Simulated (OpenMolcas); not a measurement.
# A workflow on Si

Aim: a series of 9 runs (ROHF/cc-pVDZ, CASSCF(4,4)/cc-pVDZ, CASPT2(4,4)/cc-pVDZ, CASPT2[IPEA 0](4,4)/cc-pVDZ, SC-NEVPT2(4,4)/cc-pVDZ, PC-NEVPT2(4,4)/cc-pVDZ, MC-PDFT[tPBE](4,4)/cc-pVDZ, MC-PDFT[ftPBE](4,4)/cc-pVDZ, and more) of Si. 

The results are computed with OpenMolcas 26.06.

88 further runs of the same task are left out: 88 set aside as unsound or not needed.

## (1) The energy at ROHF/cc-pVDZ (run 1)

Input file step1.inp:

```
&GATEWAY
BasLib=$CurrDir
Coord
1
bohr
Si     0.00000000     0.00000000     0.00000000
Basis=cc-pVDZ
Group=NoSym
&SEWARD
&SCF
UHF
Spin=3
PrOrbitals=1 2
&RASSCF
FileOrb=$Project.UnaOrb
Spin=3
Nactel=2 0 0
Inactive=6
Ras2=2
OutOrbitals=Canonical
OrbListing=Nothing
```

The basis set cc-pVDZ is read from a file made from the Basis Set Exchange's data (not shown).

Started as:

```console
export MOLCAS_MEM=1860
pymolcas step1.inp > step1.log
```

The program printed:

```text
--- Start Module: gateway ---

                                              &GATEWAY

                       available to each process: 1.9 GB of memory, 1 thread

 Basis Set     1 Label: SI.CC-PVDZ
 Basis set is read from library:.
 basistype.tbl is not found

++    Symmetry information:
      ---------------------

                    Character Table for C1

                             E
                    a        1  x, y, xy, Rz, z, xz, Ry, yz, Rx, I
--

++    Basis set information:
      ----------------------

      Basis set label: SI.CC-PVDZ.........

      Electronic valence basis set:
      ------------------
      Associated Effective Charge  14.000000 au
      Associated Actual Charge     14.000000 au
      Nuclear Model: Point charge

      Shell  nPrim  nBasis  Cartesian Spherical Contaminant
         s      12       4        X
         p       8       3        X
         d       1       1                 X
--

++    Molecular structure info:
      -------------------------

                    ************************************************
                    **** Cartesian Coordinates / bohr, angstrom ****
                    ************************************************

     Center  Label                x              y              z                     x              y              z
        1      SI1              0.000000       0.000000       0.000000              0.000000       0.000000       0.000000
--

            Nuclear Potential Energy              0.00000000 au

--- Stop Module: gateway /rc=_RC_ALL_IS_WELL_ ---

--- Start Module: seward ---

                                              &SEWARD

                       available to each process: 1.9 GB of memory, 1 thread

               SEWARD will generate:
                  Multipole Moment integrals up to order  2
                  Kinetic Energy integrals
                  Nuclear Attraction integrals (point charge)
                  One-Electron Hamiltonian integrals
                  Velocity integrals
                  Orbital angular momentum around (  0.0000   0.0000   0.0000 )
                  Velocity quadrupole around (  0.0000   0.0000   0.0000 )
                  Two-Electron Repulsion integrals

                   Integrals are discarded if absolute value <: 1.00E-14
                   Integral cutoff threshold is set to       <: 1.00E-16

            Nuclear Potential Energy              0.00000000 au

      Basis set specifications :
      Symmetry species         a
      Basis functions           18

--- Stop Module: seward /rc=_RC_ALL_IS_WELL_ ---
--- Module seward spent 1 second ---

--- Start Module: scf ---

                                                &SCF

                       available to each process: 1.9 GB of memory, 1 thread

++    Input section:
      --------------

      Header of the integral files:

      Cartesian coordinates in angstrom:
      -----------------------------------------------------
      No.  Label        X            Y            Z
      -----------------------------------------------------
       1   SI1        0.00000000   0.00000000   0.00000000
      -----------------------------------------------------
      Nuclear repulsion energy =    0.00000000
--

++    Orbital specifications:
      -----------------------

      Symmetry species               1
                                     a
      Frozen orbitals                0
      Start temperature = 0.500
      End temperature   = 0.010
      Temperature Factor= 0.460
      Deleted orbitals               0
      Total number of orbitals      18
      Number of basis functions     18
--

      Molecular charge                           0.000

++    Optimization specifications:
      ----------------------------

      SCF Algorithm: Conventional USCF
      D(i)-D(i-1) density differences are used
      Number of density matrices in core                 5
      Maximum number of NDDO SCF iterations            400
      Maximum number of HF SCF iterations              400
      Threshold for SCF energy change             1.00E-09
      Threshold for density matrix                1.00E-04
      Threshold for Fock matrix                   1.50E-04
      Threshold for linear dependence             1.00E-09
      Threshold at which DIIS is turned on        1.50E-01
      Maximum depth in the DIIS procedure                5
      Maximum depth in the BFGS Hessian update          30
      Threshold at which QNR/C2DIIS is turned on  7.50E-02
      Threshold for Norm(delta) (QNR/C2DIIS)      1.00E-03
      All orbitals punched on: UHFORB
--

      Input vectors read from INPORB
      Orbital file label: *Guess orbitals

++ Convergence information
                               UHF SCF        iterations: Energy and convergence statistics

Iter     Tot. SCF        One-elec.       Two-elec.     Energy      Max Dij or  Max Fij      DNorm      TNorm      AccCon     Time
         Energy          Energy          Energy        Change      Delta Norm                                                in Sec.
   1  -288.368444747  -400.128071346   111.759626599   0.00E+00    7.26E-02*   9.29E-02*    5.29E+00   5.09E+01   None         0.
   2  -288.013159257  -398.875820881   110.862661624   3.55E-01*   5.53E-02*   6.78E-15     4.35E+00   5.07E+01   EDIIS        0.
   3  -288.548282764  -399.706744766   111.158462003  -5.35E-01*   3.04E-02*   1.86E-02*    1.07E+00   5.08E+01   EDIIS        0.
[... 10 lines of this table left out ...]
  14  -288.849722473  -400.549398684   111.699676210  -1.73E-03*   1.72E-02*   9.01E-03*    2.26E-01   5.10E+01   EDIIS        0.

[... 10 lines left out ...]
       Convergence after  19 Iterations
[... 3 lines left out ...]
 *                                             SCF/KS-DFT Program, Final results                                             *
 *                                                       Final Results                                                       *
[... 98 lines left out ...]
      Title: Natural orbitals
[... 29 lines left out ...]
      Dipole Moment (debye):
[... 30 lines left out ...]
      Nuclear repulsion energy =    0.00000000
[... 15 lines left out ...]
++    Orbital specifications:
      -----------------------

      Symmetry species                           1
                                                 a
      Frozen orbitals                            0
      Inactive orbitals                          6
      Active orbitals                            2
      RAS1 orbitals                              0
      RAS2 orbitals                              2
      RAS3 orbitals                              0
      Secondary orbitals                        10
      Deleted orbitals                           0
      Number of basis functions                 18
--

++    CI expansion specifications:
      ----------------------------

      Number of CSFs                             1
      Number of determinants                     1
      Number of root(s) required                 1
      Root chosen for geometry opt.              1
      CI root used                               1

      highest root included in the CI            1
      max. size of the explicit Hamiltonian      1
--

++    Optimization specifications:
      ----------------------------

      RASSCF algorithm: Conventional
      Maximum number of macro iterations       200
      Maximum number of SX iterations          100
      Threshold for RASSCF energy            1.000E-08
      Threshold for max MO rotation          1.000E-01
      Threshold for max BLB element          1.000E-04
      Level shift parameter                  5.000E-01
      Make Quasi-Newton update
--

      The MO-coefficients are taken from the file:
      step1.UnaOrb
      Title:UHF natural orbitals

      Total molecular charge    0.00

      ************************************************************************************************************************
      *                                            Wave function control section                                             *
      ************************************************************************************************************************

                                         RASSCF iterations: Energy and convergence statistics
                                         ----------------------------------------------------

          iter iter root      energy       change     param      element    value   shift minimum  type update hh:mm:ss
 Nr of preliminary CI iterations:   1
        1   1    4    1  -288.84641280    0.00E+00  -2.01E-03    6   9 1  5.53E-03*  0.29   0.00    SX    NO    0:00:00
        2   1    4    1  -288.84643322   -2.04E-05*  7.95E-04    6   9 1  2.18E-03*  0.29   0.00    SX    NO    0:00:00
        3   1    4    1  -288.84643632   -3.09E-06* -3.15E-04    6   9 1  8.66E-04*  0.29   0.00    SX    NO    0:00:00
        4   1    4    1  -288.84643682   -5.02E-07*  1.25E-04    6   9 1  3.43E-04*  0.29   0.00    SX    NO    0:00:00
        5   1    3    1  -288.84643690   -8.48E-08*  8.88E-05    6   9 1  1.36E-04*  0.29   1.71    LS   YES    0:00:00
        6   1    3    1  -288.84643692   -1.77E-08*  9.68E-06    6  13 1  2.29E-05   0.29   1.00    QN   YES    0:00:00
        7   1    3    1  -288.84643692   -3.98E-10   7.09E-06    6  13 1  9.29E-06   0.29   1.78    QN   YES    0:00:00
      Convergence after  7 iterations
        8   1    3    1  -288.84643692   -9.82E-11   7.09E-06    7  10 1 -4.55E-07   0.29   1.78    QN   YES    0:00:00

      ************************************************************************************************************************
                                                      Wave function printout:
                       occupation of active orbitals, and spin coupling of open shells (u,d: Spin up or down)
      ************************************************************************************************************************

      Note: transformation to natural orbitals
      has been made, which may change the order of the CSFs.

      printout of CI-coefficients larger than  0.05 for root  1
      energy=    -288.846437
      conf/sym  11     Coeff  Weight
             1  uu   1.00000 1.00000

      Natural orbitals and occupation numbers for root  1
      sym 1:   1.000000   1.000000

      ************************************************************************************************************************
      *                                                    Final results                                                     *
      ************************************************************************************************************************

++    Final optimization conditions:
      ------------------------------

      Average CI energy                            -288.84643692
      RASSCF energy for state  1                   -288.84643692
      Super-CI energy                                -0.00000000
      RASSCF energy change                           -0.00000000
      Max change in MO coefficients               2.685E-05
      Max non-diagonal density matrix element     7.089E-06
      Maximum BLB matrix element                 -4.548E-07
      (orbital pair   7,  10 in symmetry   1)
      Norm of electronic gradient            9.149E-07
--

      Final state energy(ies):
      ------------------------

::    RASSCF root number  1 Total energy:   -288.84643692
      Von Neumann Entropy (Root   1) =  1.00000

      Mulliken population analysis for root number:  1
      -----------------------------------------------

++    Molecular charges:
      ------------------

      Mulliken charges per centre
      ---------------------------

                SI1
      Total   14.0000

      N-E     -0.0000

      Total electronic charge=   14.000000

      Total            charge=   -0.000000
--

      Expectation values of various properties for root number:  1
      -----------------------------------------------------------

++    Molecular properties:
      ---------------------

      Charge (e):
                      =   -0.0000
      Dipole Moment (debye):
      Origin of the operator (angstrom)=    0.0000    0.0000    0.0000
                   X= -3.1328E-13               Y=  6.8560E-14               Z=  1.2440E-13           Total=  3.4398E-13
      Quadrupole Moment (debye*angstrom):
      Origin of the operator (angstrom)=    0.0000    0.0000    0.0000
                  XX= -1.5782E+01              XY= -5.4812E-01              XZ=  3.8109E-02              YY= -1.1174E+01
                  YZ= -3.2484E-01              ZZ= -1.5824E+01
      In traceless form (debye*angstrom)
                  XX= -2.2831E+00              XY= -8.2219E-01              XZ=  5.7163E-02              YY=  4.6287E+00
                  YZ= -4.8726E-01              ZZ= -2.3457E+00
--

      Mulliken spin population analysis for root number:  1
      ---------------------------------------------------

++    Molecular charges:
      ------------------

      Mulliken spin population per centre
      ---------------------------

                SI1
      Total    2.0000

      Total electronic spin=    2.000000
--

      Canonical orbitals are written to the RASORB file
      Natural orbitals for root   1 are written to the RASORB.1 file
      Spin density orbitals for root   1 are written to the SPDORB.1 file

--- Stop Module: rasscf /rc=_RC_ALL_IS_WELL_ ---

.##################.
.# Happy landing! #.
.##################.

    Timing: Wall=3.23 User=2.62 System=0.60
```

Run time: 3.6 s. Hardware: 1 thread of Intel Xeon Platinum 8259CL at 2.50GHz (Skylake/Cascade Lake), shared host; peak memory 0.37 GiB.

## (2) The Si atom: the energy at CASSCF(4,4)/cc-pVDZ (run 2)

Input file step2.inp:

```
&GATEWAY
BasLib = $CurrDir
Coord
1
bohr
Si     0.00000000     0.00000000     0.00000000
Basis = cc-pVDZ
Group = NoSym
&SEWARD
&RASSCF
FileOrb = $CurrDir/step1.RasOrb
Spin = 3
Nactel = 4 0 0
Inactive = 5
Ras2 = 4
OrbListing = Nothing
```

The basis set cc-pVDZ is read from a file made from the Basis Set Exchange's data (not shown).

Run the same way, it converges to -288.85968 Eh (log not shown).

## (3) The Si atom: a single-point energy at CASPT2(4,4)/cc-pVDZ (run 3)

Input file step3.inp:

```
* Si CASPT2
&GATEWAY
BasLib
$CurrDir
Coord
1
bohr
Si     0.00000000     0.00000000     0.00000000
Basis
cc-pVDZ
Group
NoSym
&SEWARD
&RASSCF
FileOrb
$CurrDir/step2.RasOrb
Spin
3
Nactel
4 0 0
Inactive
5
Ras2
4
OrbListing
Nothing
&CASPT2
IPEA
0.25
Imaginary
0.1
Frozen
5
```

The basis set cc-pVDZ is read from a file made from the Basis Set Exchange's data (not shown).

Run the same way, it converges to -288.89790 Eh (log not shown).

Runs 4 to 8 aren't shown in full; the table further down has their settings and results.

## (4) The Si atom: a single-point energy at MRCI(4,4)/cc-pVDZ (run 9)

Input file step9.inp:

```
&GATEWAY
BASLIB=$CurrDir
COORD
1
bohr
Si     0.00000000     0.00000000     0.00000000
BASIS=cc-pVDZ
GROUP=NoSym
&SEWARD
&RASSCF
FILEORB=$CurrDir/step2.RasOrb
SPIN=3
NACTEL=4 0 0
INACTIVE=5
RAS2=4
ORBLISTING=Nothing
&MOTRA
LUMORB
FROZEN=5
&GUGA
ELECTRONS=4
SPIN=3
INACTIVE=0
ACTIVE=4
CIALL=1
&MRCI
SDCI
```

The basis set cc-pVDZ is read from a file made from the Basis Set Exchange's data (not shown).

Run the same way, it converges to -288.91462 Eh (log not shown).

## (5) The series

| run | level | active rule | inactive | energy (Eh) | dipole moment (D) of the reference | wall time |
| --- | --- | --- | --- | --- | --- | --- |
| 1 | ROHF/cc-pVDZ | – | – | -288.846437 | 0.00 | 3.6 s |
| 2 | CASSCF(4,4)/cc-pVDZ | full valence | 5 | -288.859676 | 0.00 | 2.2 s |
| 3 | CASPT2(4,4)/cc-pVDZ | full valence | 5 | -288.897904 | 0.00 | 2.4 s |
| 4 | CASPT2[IPEA 0](4,4)/cc-pVDZ | full valence | 5 | -288.905684 | 0.00 | 2.3 s |
| 5 | SC-NEVPT2(4,4)/cc-pVDZ | full valence | 5 | -288.900983 | 0.00 | 2.9 s |
| 6 | PC-NEVPT2(4,4)/cc-pVDZ | full valence | 5 | -288.901135 | 0.00 | 2.4 s |
| 7 | MC-PDFT[tPBE](4,4)/cc-pVDZ | full valence | 5 | -289.213454 | 0.00 | 2.6 s |
| 8 | MC-PDFT[ftPBE](4,4)/cc-pVDZ | full valence | 5 | -289.278672 | 0.00 | 2.6 s |
| 9 | MRCI(4,4)/cc-pVDZ | full valence | 5 | -288.914623 | 0.00 | 2.7 s |

## (6) Outcome

| quantity | value |
| --- | --- |
| Si atom, run 9: total energy | -288.91462 Eh |
| Si atom, run 9: dipole moment (CASSCF density) | 0.00 D |

What this shows: Below the ROHF energy at the same shape and in the same basis (cc-pVDZ): CASSCF(4,4) -13.2 mEh; CASPT2(4,4) -51.5 mEh; CASPT2[IPEA 0](4,4) -59.2 mEh; SC-NEVPT2(4,4) -54.5 mEh; PC-NEVPT2(4,4) -54.7 mEh; MRCI(4,4) -68.2 mEh. Active-space methods hold only the correlation inside their space unless a perturbation or CI step follows. All runs together took 24 s, the longest 3.6 s.
